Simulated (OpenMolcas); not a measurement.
# InClF2 (SMILES [F][In]([F])[Cl]), step by step

Aim: a single-point energy (HF/ANO-R0), then a single-point energy (CASSCF(2,2)/ANO-R1), then an energy scan (CASPT2(2,2)/ANO-R1), then an energy scan (SC-NEVPT2(2,2)/ANO-R1), then the energy along one coordinate (MC-PDFT[tPBE](2,2)/ANO-R1) of InClF2. 

The results are computed with OpenMolcas 26.06.

## 1. The molecule

InClF2: 4 atoms, total charge 0, spin state singlet. SMILES: `[F][In]([F])[Cl]`. The coordinates come from a PBE0-D4/def2-TZVP relaxation.

Bond lengths: F1–In2 1.923 Å, In2–F3 1.923 Å, In2–Cl4 2.277 Å. Angles: F1–In2–F3 114.8°, F1–In2–Cl4 122.6°, F3–In2–Cl4 122.6°.

## 2. A single-point energy at HF/ANO-R0 (sfX2C) (run 1)

File input.xyz:

```xyz
4

F      0.588200     0.614600     1.749600
In     0.046700    -0.040500     0.025100
F      0.831500    -1.720700    -0.482100
Cl    -1.410900     1.086300    -1.312800
```

File step1.inp:

```
&GATEWAY
  Coord=input.xyz
  Basis=ANO-R0
  Group=NoSym

&SEWARD

&SCF
  PrOrbitals=0

&LOCALISATION
  Occupied
  Freeze
  Pipek-Mezey

&LOCALISATION
  FileOrb=$Project.LocOrb
  Virtual
  Pipek-Mezey
```

The run is started by

```console
$ export MOLCAS_MEM=1860
$ pymolcas step1.inp > step1.log
```

The log of the run, shortened:

```text
--- Start Module: gateway ---
[...]
--- Stop Module: gateway /rc=_RC_ALL_IS_WELL_ ---
[...]
      Basis functions           46
[...]
       Convergence after  12 Iterations
[...]
::    Total SCF energy                              -6538.0359148383
[...]
      Total spin, S                                     0.0000000000
[...]
      Total electronic charge=   84.000000
      Total            charge=   -0.000000
[...]
      Dipole Moment (debye):
      Origin of the operator (angstrom)=   -0.0905    0.0656   -0.1008
                   X=  5.1670E-01               Y= -3.9976E-01               Z=  4.7436E-01           Total=  8.0734E-01
      Quadrupole Moment (debye*angstrom):
[...]
--- Start Module: localisation ---
[...]
--- Stop Module: localisation /rc=_RC_ALL_IS_WELL_ ---
--- Start Module: localisation ---
[...]
--- Stop Module: localisation /rc=_RC_ALL_IS_WELL_ ---
[...]
```

It took 9.6 s on 1 thread of AMD EPYC 7R43 (Zen 3), shared host; peak memory 0.41 GiB.

## 3. The energy at CASSCF(2,2)/ANO-R1 (sfX2C, RICD fitting) (run 2)

input.xyz is that of step 2.

File step2.input:

```
&GATEWAY
Coord = input.xyz
Basis = ANO-R0
Group = NoSym
&SEWARD
&RASSCF
FileOrb = $CurrDir/step1.LocOrb
Alter = 2
1 41 42
1 43 46
Spin = 1
Nactel = 2 0 0
Inactive = 41
Ras2 = 2
OrbListing = Nothing
>>> COPY $Project.RunFile RUNFIL1
>>> COPY $Project.RasOrb INPORB
&GATEWAY
Coord = input.xyz
Basis = ANO-R1
Group = NoSym
RICD
&SEWARD
>>> COPY $Project.RunFile RUNFIL2
&EXPBAS
&RASSCF
FileOrb = $Project.ExpOrb
Spin = 1
Nactel = 2 0 0
Inactive = 41
Ras2 = 2
OrbListing = Nothing
OrbAppear = Compact
```

The run is started by

```console
$ export MOLCAS_MEM=1860
$ pymolcas step2.input > step2.log
```

The log of the run, shortened:

```text
--- Start Module: gateway ---
[...]
      Basis functions           46
[...]
      Number of active orbitals                  2
[...]
      Spin quantum number                      0.0
[...]
      Active orbitals                            2
[...]
      Number of CSFs                             3
[...]
      Number of root(s) required                 1
[...]
      Convergence after 16 iterations
[...]
      printout of CI-coefficients larger than  0.05 for root  1
      energy=   -6538.045156
      conf/sym  11     Coeff  Weight
             1  20   0.99286 0.98578
             3  02  -0.11926 0.01422
      Natural orbitals and occupation numbers for root  1
      sym 1:   1.971556   0.028444
      ************************************************************************************************************************
      *                                                    Final results                                                     *
[...]
::    RASSCF root number  1 Total energy:  -6538.04515571
[...]
      Basis functions           89
[...]
      Convergence after 17 iterations
[...]
::    RASSCF root number  1 Total energy:  -6538.45088055
[...]
      Total electronic charge=   84.000000
      Total            charge=   -0.000000
[...]
```

Run time: 39 s. Hardware: 1 thread of AMD EPYC 7R43 (Zen 3), shared host; peak memory 0.41 GiB.

## 4. The energy along one coordinate at CASPT2(2,2)/ANO-R1 (sfX2C, RICD fitting, ipea shift 0.25 Eh, pt2 variant SS) (run 3)

File step3.input:

```
* ClF2In CASPT2
>>> EXPORT MOLCAS_PRINT=2
>>> COPY $CurrDir/step2.RasOrb $Project.RasOrb
>>> ForEach K in (1, 2, 3, 4, 5, 6, 7, 8, 9)

&GATEWAY
  Coord=$CurrDir/point$K.xyz
  Basis=ANO-R1
  Group=NoSym
  RICD

&SEWARD

&RASSCF
  FileOrb=$Project.RasOrb
  Spin=1
  Nactel=2 0 0
  Inactive=41
  Ras2=2
  OrbListing=Nothing
  OrbAppear=Compact

&CASPT2
  Imaginary=0.2
  Frozen=25
>>> EndDo
```

The run is started by

```console
$ export MOLCAS_MEM=1860
$ pymolcas step3.input > step3.log
```

The log of the run:

```text
--- Start Module: gateway ---

                                              &GATEWAY

                       available to each process: 1.9 GB of memory, 1 thread

++    Symmetry information:
      ---------------------

                    Character Table for C1

                             E
                    a        1  x, y, xy, Rz, z, xz, Ry, yz, Rx, I
--

++    Basis set information:
      ----------------------

      Basis set label: F.ANO-R...3S2P1D.

      Electronic valence basis set:
      ------------------
      Associated Effective Charge   9.000000 au
      Associated Actual Charge      9.000000 au
      Nuclear Model: Finite nucleus - Gaussian distribution
        Gaussian exponent, Xi/bohr**(-2):  5.35469E+08

      Shell  nPrim  nBasis  Cartesian Spherical Contaminant
         s      13       3        X
         p       8       2        X
         d       4       1                 X

      Basis set label: IN.ANO-R...6S5P3D1F.

      Electronic valence basis set:
      ------------------
      Associated Effective Charge  49.000000 au
      Associated Actual Charge     49.000000 au
      Nuclear Model: Finite nucleus - Gaussian distribution
        Gaussian exponent, Xi/bohr**(-2):  1.95486E+08

      Shell  nPrim  nBasis  Cartesian Spherical Contaminant
         s      23       6        X
         p      18       5        X
         d      12       3                 X
         f       6       1                 X

      Basis set label: F.ANO-R...3S2P1D.

      Electronic valence basis set:
      ------------------
      Associated Effective Charge   9.000000 au
      Associated Actual Charge      9.000000 au
      Nuclear Model: Finite nucleus - Gaussian distribution
        Gaussian exponent, Xi/bohr**(-2):  5.35469E+08

      Shell  nPrim  nBasis  Cartesian Spherical Contaminant
         s      13       3        X
         p       8       2        X
         d       4       1                 X

      Basis set label: CL.ANO-R...4S3P1D.

      Electronic valence basis set:
      ------------------
      Associated Effective Charge  17.000000 au
      Associated Actual Charge     17.000000 au
      Nuclear Model: Finite nucleus - Gaussian distribution
        Gaussian exponent, Xi/bohr**(-2):  3.84638E+08

      Shell  nPrim  nBasis  Cartesian Spherical Contaminant
         s      17       4        X
         p      11       3        X
         d       7       1                 X
--

++    Molecular structure info:
      -------------------------

                    ************************************************
                    **** Cartesian Coordinates / bohr, angstrom ****
                    ************************************************

     Center  Label                x              y              z                     x              y              z
        1      F1               0.835841       1.374553       3.053210              0.442308       0.727382       1.615689
        2      IN2             -0.187446       0.136593      -0.205623             -0.099192       0.072282      -0.108811
        3      F3               1.295611      -3.038525      -1.164092              0.685608      -1.607918      -0.616011
        4      CL4             -2.666215       2.052809      -2.480832             -1.410900       1.086300      -1.312800

                    ***************************************
                    *    InterNuclear Distances / bohr    *
                    ***************************************

               1 F1            2 IN2           3 F3            4 CL4
    1 F1       0.000000
    2 IN2      3.633132        0.000000
    3 F3       6.121460        3.633111        0.000000
    4 CL4      6.584075        3.872048        6.584190        0.000000

                    *******************************************
                    *    InterNuclear Distances / angstrom    *
                    *******************************************

               1 F1            2 IN2           3 F3            4 CL4
    1 F1       0.000000
    2 IN2      1.922571        0.000000
    3 F3       3.239337        1.922559        0.000000
    4 CL4      3.484143        2.049000        3.484203        0.000000
--

            Nuclear Potential Energy            517.60556320 au

--- Stop Module: gateway /rc=_RC_ALL_IS_WELL_ ---
--- Module gateway spent 9 seconds ---

--- Start Module: seward ---

                                              &SEWARD

                       available to each process: 1.9 GB of memory, 1 thread

               SEWARD will generate:
                  Multipole Moment integrals up to order  2
                  Kinetic Energy integrals
                  Nuclear Attraction integrals (finite nuclei - Gaussian type)
                  One-Electron Hamiltonian integrals
                  Velocity integrals
                  Relativistic X2C integrals
                  Orbital angular momentum around ( -0.3954   0.2974  -0.3965 )
                  Velocity quadrupole around ( -0.3954   0.2974  -0.3965 )
                  Atomic mean-field integrals
                  RI decomposed two-electron repulsion integrals stored Cholesky style
                   - acCD auxiliary basis
                   - CD Threshold:   1.00E-04

                   Integrals are discarded if absolute value <: 1.00E-14
                   Integral cutoff threshold is set to       <: 1.00E-16

            Nuclear Potential Energy            517.60556320 au

      Basis set specifications :
      Symmetry species         a
      Basis functions           89

--- Stop Module: seward /rc=_RC_ALL_IS_WELL_ ---
--- Module seward spent 6 seconds ---

[... 100 lines left out ...]
      Convergence after 13 iterations
[... 12 lines left out ...]
      conf/sym  11     Coeff  Weight
[... 14 lines left out ...]
      RASSCF energy for state  1                  -6538.42373656
[... 42 lines left out ...]
      Dipole Moment (debye):
[... 127 lines left out ...]
      Imaginary shift                            0.20
[... 49 lines left out ...]
      Total energy:           -6539.3063346524
[... 271 lines left out ...]
                                         RASSCF iterations: Energy and convergence statistics
[... 22 lines left out ...]
      energy=   -6538.450882
[... 11 lines left out ...]
++    Final optimization conditions:
[... 17 lines left out ...]
      Von Neumann Entropy (Root   1) =  0.06460
[... 115 lines left out ...]
 ###    WARNING: User changed nr of frozen orbitals.                         ###
[... 89 lines left out ...]
      Reference energy:       -6538.4508823796
[... 206 lines left out ...]
      Nuclear repulsion energy =  473.55591997
[... 90 lines left out ...]
      printout of CI-coefficients larger than  0.05 for root  1
[... 9 lines left out ...]
      *                                                    Final results                                                     *
[... 19 lines left out ...]
::    RASSCF root number  1 Total energy:  -6538.44295204
[... 105 lines left out ...]
      Spin density orbitals for root   1 are written to the SPDORB.1 file
[... 97 lines left out ...]
  FINAL CASPT2 RESULT:
[... 30 lines left out ...]
::    CASPT2 Root  1     Total energy:  -6539.31705987
[... 265 lines left out ...]
      Note: transformation to natural orbitals
[... 8 lines left out ...]
      Natural orbitals and occupation numbers for root  1
[... 20 lines left out ...]
      Final state energy(ies):
[... 107 lines left out ...]
      Natural orbitals for root   1 are written to the RASORB.1 file
[... 72 lines left out ...]
 Compute H0 matrices for state    1
[... 33 lines left out ...]
      Reference weight:           0.82503
[... 280 lines left out ...]
      Convergence after 13 iterations
[... 12 lines left out ...]
      conf/sym  11     Coeff  Weight
[... 14 lines left out ...]
      RASSCF energy for state  1                  -6538.37283966
[... 42 lines left out ...]
      Dipole Moment (debye):
[... 129 lines left out ...]
      Imaginary shift                            0.20
[... 48 lines left out ...]
      Total energy:           -6539.2427073724
[... 271 lines left out ...]
                                         RASSCF iterations: Energy and convergence statistics
[... 22 lines left out ...]
      energy=   -6538.348317
[... 11 lines left out ...]
++    Final optimization conditions:
[... 17 lines left out ...]
      Von Neumann Entropy (Root   1) =  0.82329
[... 116 lines left out ...]
 ###    WARNING: User changed nr of frozen orbitals.                         ###
[... 85 lines left out ...]
      Reference energy:       -6538.3483167277
[... 206 lines left out ...]
      Nuclear repulsion energy =  380.61754478
[... 90 lines left out ...]
      printout of CI-coefficients larger than  0.05 for root  1
[... 9 lines left out ...]
      *                                                    Final results                                                     *
[... 19 lines left out ...]
::    RASSCF root number  1 Total energy:  -6538.34102683
[... 105 lines left out ...]
      Spin density orbitals for root   1 are written to the SPDORB.1 file
[... 95 lines left out ...]
  FINAL CASPT2 RESULT:
[... 30 lines left out ...]
::    CASPT2 Root  1     Total energy:  -6539.20574167
[... 265 lines left out ...]
      Note: transformation to natural orbitals
[... 8 lines left out ...]
      Natural orbitals and occupation numbers for root  1
[... 20 lines left out ...]
      Final state energy(ies):
[... 107 lines left out ...]
      Natural orbitals for root   1 are written to the RASORB.1 file
[... 72 lines left out ...]
 Compute H0 matrices for state    1
[... 31 lines left out ...]
      Reference weight:           0.82831
[... 282 lines left out ...]
      Convergence after  7 iterations
[... 12 lines left out ...]
      conf/sym  11     Coeff  Weight
[... 14 lines left out ...]
      RASSCF energy for state  1                  -6538.33973329
[... 42 lines left out ...]
      Dipole Moment (debye):
[... 56 lines left out ...]
      NBO located      1.000 non-bonded electrons on atom IN2
      NBO located      1.000 non-bonded electrons on atom IN2
      NBO located      1.000 non-bonded electrons on atom IN2
      NBO located      1.000 non-bonded electrons on atom IN2
      NBO located      1.000 non-bonded electrons on atom IN2
      NBO located      1.000 non-bonded electrons on atom F3
      NBO located      1.001 non-bonded electrons on atom CL4
      NBO located      1.000 non-bonded electrons on atom CL4
      NBO located      1.000 non-bonded electrons on atom CL4
      NBO located      1.000 non-bonded electrons on atom CL4
      NBO located      1.000 non-bonded electrons on atom CL4
      NBO located      1.000 non-bonded electrons on atom CL4
      The remaining   11.221 electrons are to be considered as diffuse
--

--

      Average orbitals are written to the RASORB file
      Natural orbitals for root   1 are written to the RASORB.1 file
      Spin density orbitals for root   1 are written to the SPDORB.1 file

--- Stop Module: rasscf /rc=_RC_ALL_IS_WELL_ ---
--- Module rasscf spent 5 seconds ---

--- Start Module: caspt2 ---

                                              &CASPT2

                       available to each process: 1.9 GB of memory, 1 thread

 ###############################################################################
 ###    WARNING: User changed nr of frozen orbitals.                         ###
 ###############################################################################

++    Wave function specifications:
      -----------------------------

      Number of closed shell electrons          32
      Number of electrons in active shells       2
      Max number of holes in RAS1 space          0
      Max number of electrons in RAS3 space      0
      Number of inactive orbitals               16
      Number of active orbitals                  2
      Number of secondary orbitals              46
      Spin quantum number                      0.0
      State symmetry                             1
      Number of CSFs                             3
      Number of CASSCF root(s) available         1
      CASPT2 state passed to geometry opt.       1
      A file JOBMIX will be created
      This is a CASSCF or RASSCF reference function
--

++    Orbital specifications:
      -----------------------

      Symmetry species                           1
                                                 a
      Frozen orbitals                           25
      Inactive orbitals                         16
      Active orbitals                            2
      Secondary orbitals                        46
      Deleted orbitals                           0
      Number of basis functions                 89
--

++    CASPT2 specifications:
      ----------------------

      Type of calculation                        SS-CASPT2
      Fock operator                              state-specific
      IPEA shift                                 0.25
      Real shift                                 0.00
      Imaginary shift                            0.20
      The input orbitals will be transformed to quasi-canonical
--

--------------------------------------------------------------------------------
 Estimated memory requirements:
  POLY3 :                   250070
  RHS:                      560416
  SIGMA :                   544032
  PRPCTL:                        0
 Available workspace:    232487458

++ CASPT2 computation for group   1

********************************************************************************
 Multi-State initialization phase begins for group   1
--------------------------------------------------------------------------------
********************************************************************************
 Compute H0 matrices for state    1
--------------------------------------------------------------------------------
--------------------------------------------------------------------------------
 H0 matrices have been computed.

********************************************************************************
  CASPT2 EQUATION SOLUTION
--------------------------------------------------------------------------------

  Total nr of CASPT2 parameters:
   Before reduction:      373670
   After  reduction:      366765

 Variance of |WF0>:       4.3257933199

 The contributions to the second order correlation energy in atomic units.
-----------------------------------------------------------------------------------------------------------------------------
  IT.      VJTU        VJTI        ATVX        AIVX        VJAI        BVAT        BJAT        BJAI        TOTAL       RNORM
-----------------------------------------------------------------------------------------------------------------------------
   1    -0.000000   -0.000001   -0.000000   -0.010599   -0.030088   -0.000003   -0.062301   -0.757922   -0.860914    0.000282
   2    -0.000000   -0.000001   -0.000000   -0.010611   -0.030093   -0.000003   -0.062308   -0.757924   -0.860940    0.000016
   3    -0.000000   -0.000001   -0.000000   -0.010611   -0.030094   -0.000003   -0.062308   -0.757924   -0.860941    0.000001
-----------------------------------------------------------------------------------------------------------------------------

  FINAL CASPT2 RESULT:

      Reference energy:       -6538.3397332924
      E2 (Non-variational):      -0.8609407747
      Shift correction:          -0.0025449357
      E2 (Variational):          -0.8634857104
      Total energy:           -6539.2032190028
      Residual norm:              0.0000000512
      Reference weight:           0.82842

      Contributions to the CASPT2 correlation energy
      Active & Virtual Only:         -0.0000033087
      One Inactive Excited:          -0.0729193449
      Two Inactive Excited:          -0.7880181211

++ Denominators, etc.
--------------------------------------------------------------------------------------------------------------
 Report on small energy denominators, large coefficients, and large energy contributions.
CASE  SYMM ACTIVE-MIX  NON-ACTIVE INDICES          DENOMINATOR     RHS VALUE       COEFFICIENT     CONTRIBUTION
VJTU     1  Mu1.0001  In1.040                       0.28644811      0.00000000     -0.00000001     -0.00000000
VJTU     1  Mu1.0001  In1.041                       0.28641581     -0.00000000      0.00000001     -0.00000000
AIVX     1  Mu1.0003  In1.031 Se1.054               1.94950801     -0.12605263      0.06362484     -0.00802008
[... 33 lines of this table left out ...]
BJAIM    1  Se1.059 In1.040 Se1.060 In1.041         2.46992576      0.08681926     -0.03492158     -0.00303187
--

   (Skipping property calculation,
    use PROP keyword to activate)
--

  Total CASPT2 energies:
::    CASPT2 Root  1     Total energy:  -6539.20321900

  A NEW JOBIPH FILE NAMED 'JOBMIX' IS PREPARED.
********************************************************************************
--- Stop Module: caspt2 /rc=_RC_ALL_IS_WELL_ ---
--- Module caspt2 spent 2 seconds ---

>>> END FOREACH

.##################.
.# Happy landing! #.
.##################.

    Timing: Wall=256.43 User=231.05 System=23.92
```

Wall time 4.3 min (1 thread of AMD EPYC 7R43 (Zen 3), shared host); peak memory 0.29 GiB.

The scan, from its lowest point:

```csv
Cl4–In2 (Å),energy (kJ/mol)
2.049,58.2
2.277,0.0
2.505,30.1
2.846,118.1
3.301,225.3
3.871,297.7
4.554,322.3
5.465,327.9
6.831,329.0
```

(Part 1 of 3 ends here.)
